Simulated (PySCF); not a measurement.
# FCI/STO-6G run of SiSe (SMILES [Si][Se])

Aim: the energy change on altering one bond length of SiSe at FCI/STO-6G, from 2 runs. 

The results are computed with PySCF 2.14.0.

7 further runs of the same task are left out: 7 set aside as unsound or not needed.

## (1) The structure to begin with

SiSe has 2 atoms, charge 0, and is taken as a singlet. SMILES: `[Si][Se]`. The coordinates come from a PBE0-D4/def2-TZVP relaxation.

Bond lengths: Si1–Se2 2.062 Å.

## (2) The energy at FCI/STO-6G

Input file run.py:

```python
from pyscf import gto, scf, mcscf
from pyscf import fci

molecule = gto.M(
    atom='''
Si     0.000000     0.000000     0.031440
Se     0.000000     0.000000     2.093090
''',
    spin=0,
    verbose=3,
    max_memory=1860,
    basis='sto-6g',
)

mf = scf.RHF(molecule)
mf.conv_tol = 1e-10
mf.kernel()
if not mf.converged:
    mf = mf.newton().run(mf.mo_coeff, mf.mo_occ)

cas = mcscf.CASCI(mf, mf.mo_coeff.shape[-1] - 14, (molecule.nelec[0] - 14, molecule.nelec[1] - 14))  # full CI above the frozen core
cas.fcisolver = fci.direct_spin0.FCI(molecule)  # even spin states alone
cas.kernel()
print('<S^2> = %.4f' % cas.fcisolver.spin_square(cas.ci, cas.ncas, cas.nelecas)[0])
e_tot = cas.e_tot
print('E(%s) = %.9f' % ('FCI', e_tot))
```

Command:

```console
$ OMP_NUM_THREADS=1 python run.py
```

Output:

```text
converged SCF energy = -2675.56123185861
CASCI E = -2675.65084677324  E(CI) = -148.716870262610  S^2 = 0.0000000
<S^2> = 0.0000
E(FCI) = -2675.650846773
```

Wall time 2.7 s (1 thread of Arm Neoverse V1, shared host); peak memory 0.13 GiB.

## (3) The distorted shape at the same level

Input file input.py:

```python
from pyscf import gto, mcscf
from pyscf import fci

mol = gto.M(
    atom='''
Si     0.000000     0.000000    -0.380910
Se     0.000000     0.000000     2.093090
''',
    charge=0,
    max_memory=1860,
    verbose=4,
    basis='sto-6g',
)

mf = mol.RHF()
mf.conv_tol = 1e-10
mf.kernel()
if not mf.converged:
    mf = mf.newton().run(mf.mo_coeff, mf.mo_occ)

cas = mcscf.CASCI(mf, mf.mo_coeff.shape[-1] - 14, (mol.nelec[0] - 14, mol.nelec[1] - 14))  # full CI above the frozen core
cas.fcisolver = fci.direct_spin0.FCI(mol)  # even spin states alone
cas.kernel()
print('<S^2> = %.4f' % cas.fcisolver.spin_square(cas.ci, cas.ncas, cas.nelecas)[0])
energy = cas.e_tot
print('Final energy', energy)
```

Command:

```console
$ OMP_NUM_THREADS=1 python input.py
```

Output:

```text
PySCF version 2.14.0

[INPUT] num. atoms = 2
[INPUT] num. electrons = 48
[INPUT] charge = 0
[INPUT] spin (= nelec alpha-beta = 2S) = 0
[INPUT] symmetry False subgroup None
[INPUT] Mole.unit = angstrom
[INPUT] Symbol           X                Y                Z      unit          X                Y                Z       unit  Magmom
[INPUT]  1 Si     0.000000000000   0.000000000000  -0.380910000000 AA    0.000000000000   0.000000000000  -0.719815578108 Bohr   0.0
[INPUT]  2 Se     0.000000000000   0.000000000000   2.093090000000 AA    0.000000000000   0.000000000000   3.955366854066 Bohr   0.0

nuclear repulsion = 101.81420872996
number of shells = 13
number of NR pGTOs = 162
number of NR cGTOs = 27
basis = sto-6g
ecp = {}

******** <class 'pyscf.scf.hf.RHF'> ********
method = RHF
initial guess = minao
damping factor = 0
level_shift factor = 0
DIIS = <class 'pyscf.scf.diis.CDIIS'>
diis_start_cycle = 1
diis_space = 8
diis_damp = 0
SCF conv_tol = 1e-10
SCF conv_tol_grad = None
SCF max_cycles = 50
direct_scf = True
direct_scf_tol = 1e-13
Set gradient conv threshold to 1e-05
Initial guess from minao.
init E= -2672.11543970597
  HOMO = -0.429222348477307  LUMO = -0.0342237769174919  gap/eV = 10.74846
cycle= 1 E= -2675.10517877654  delta_E= -2.99  |g|= 0.544  |ddm|= 2.01
  HOMO = -0.104690945611502  LUMO = 0.101003478509014  gap/eV = 5.59723
cycle= 2 E= -2673.11403503186  delta_E= 1.99  |g|= 1.85  |ddm|= 4.66
  HOMO = -0.096933928640734  LUMO = 0.0960888716246152  gap/eV = 5.25242
cycle= 3 E= -2675.46071462304  delta_E= -2.35  |g|= 0.0604  |ddm|= 3.46
  HOMO = -0.187369484770863  LUMO = 0.17218263410948  gap/eV = 9.78391
cycle= 4 E= -2675.46493056265  delta_E= -0.00422  |g|= 0.0444  |ddm|= 0.237
  HOMO = -0.17800627227715  LUMO = 0.160759699770325  gap/eV = 9.21829
cycle= 5 E= -2675.46617679324  delta_E= -0.00125  |g|= 0.0388  |ddm|= 0.104
  HOMO = -0.169169942634552  LUMO = 0.153222453189133  gap/eV = 8.77274
cycle= 6 E= -2675.4678277062  delta_E= -0.00165  |g|= 0.0104  |ddm|= 0.235
  HOMO = -0.171085497457161  LUMO = 0.155556299661868  gap/eV = 8.88838
cycle= 7 E= -2675.46787943316  delta_E= -5.17e-05  |g|= 0.00407  |ddm|= 0.013
  HOMO = -0.170838267437106  LUMO = 0.155273254518888  gap/eV = 8.87395
cycle= 8 E= -2675.46788912398  delta_E= -9.69e-06  |g|= 0.000119  |ddm|= 0.00995
  HOMO = -0.170752919943547  LUMO = 0.155216615010847  gap/eV = 8.87008
cycle= 9 E= -2675.46788914318  delta_E= -1.92e-08  |g|= 7.08e-05  |ddm|= 0.000882
  HOMO = -0.170753564819539  LUMO = 0.155215757946939  gap/eV = 8.87008
cycle= 10 E= -2675.46788914602  delta_E= -2.84e-09  |g|= 5.63e-06  |ddm|= 0.000142
  HOMO = -0.170753739695872  LUMO = 0.15521595203107  gap/eV = 8.87009
cycle= 11 E= -2675.46788914604  delta_E= -2.5e-11  |g|= 1.21e-07  |ddm|= 1.39e-05
  HOMO = -0.170753783818367  LUMO = 0.155215998400769  gap/eV = 8.87009
Extra cycle  E= -2675.46788914604  delta_E= 5.46e-12  |g|= 9.58e-08  |ddm|= 4.22e-07
converged SCF energy = -2675.46788914604

******** <class 'pyscf.mcscf.casci.CASCI'> ********
CAS (10e+10e, 13o), ncore = 14, nvir = 0
natorb = False
canonicalization = True
sorting_mo_energy = False
******** <class 'pyscf.fci.direct_spin0.FCISolver'> ********
max. cycles = 100
conv_tol = 1e-10
davidson only = False
linear dependence = 1e-14
level shift = 0.001
max iter space = 12
nroots = 1
pspace_size = 400
spin = None
Density matrix diagonal elements [1.99998342 1.99999629 1.99999629 1.99999859 1.99999859 1.9880088
 1.96681767 1.90247732 1.83703551 1.83703551 0.18193544 0.18193544
 0.10478112]
CASCI converged
CASCI E = -2675.59071711288  E(CI) = -145.903530936133  S^2 = 0.0000000
<S^2> = 0.0000
Final energy -2675.5907171128792
```

It took 3.6 s on 1 thread of Arm Neoverse V1, shared host; peak memory 0.14 GiB.

## (4) Results

Level: FCI/STO-6G, 14 core orbitals frozen.

| quantity | value |
| --- | --- |
| first shape: total energy | -2675.65085 Eh |
| first shape: dipole moment (Hartree–Fock density) | 3.62 D |
| first shape: HOMO energy (Hartree–Fock orbitals) | -6.50 eV |
| first shape: LUMO energy (Hartree–Fock orbitals) | 5.44 eV |
| first shape: HOMO–LUMO gap (Hartree–Fock orbitals) | 11.94 eV |
| first shape: correlation energy (14 core orbitals frozen) | -89.6 mEh |
| distorted shape: total energy | -2675.59072 Eh |
| distorted shape: dipole moment (Hartree–Fock density) | 5.69 D |
| distorted shape: HOMO energy (Hartree–Fock orbitals) | -4.65 eV |
| distorted shape: LUMO energy (Hartree–Fock orbitals) | 4.22 eV |
| distorted shape: HOMO–LUMO gap (Hartree–Fock orbitals) | 8.87 eV |
| distorted shape: correlation energy (14 core orbitals frozen) | -122.8 mEh |
| energy change with the Si1–Se2 bond stretched from 2.062 to 2.474 Å | 1.636 eV |

With the Si1–Se2 bond stretched from 2.062 to 2.474 Å the energy rises by 1.64 eV (158 kJ/mol). The first shape isn't relaxed at this level, so the change isn't measured from a minimum. The minimal basis adds a large error of its own.
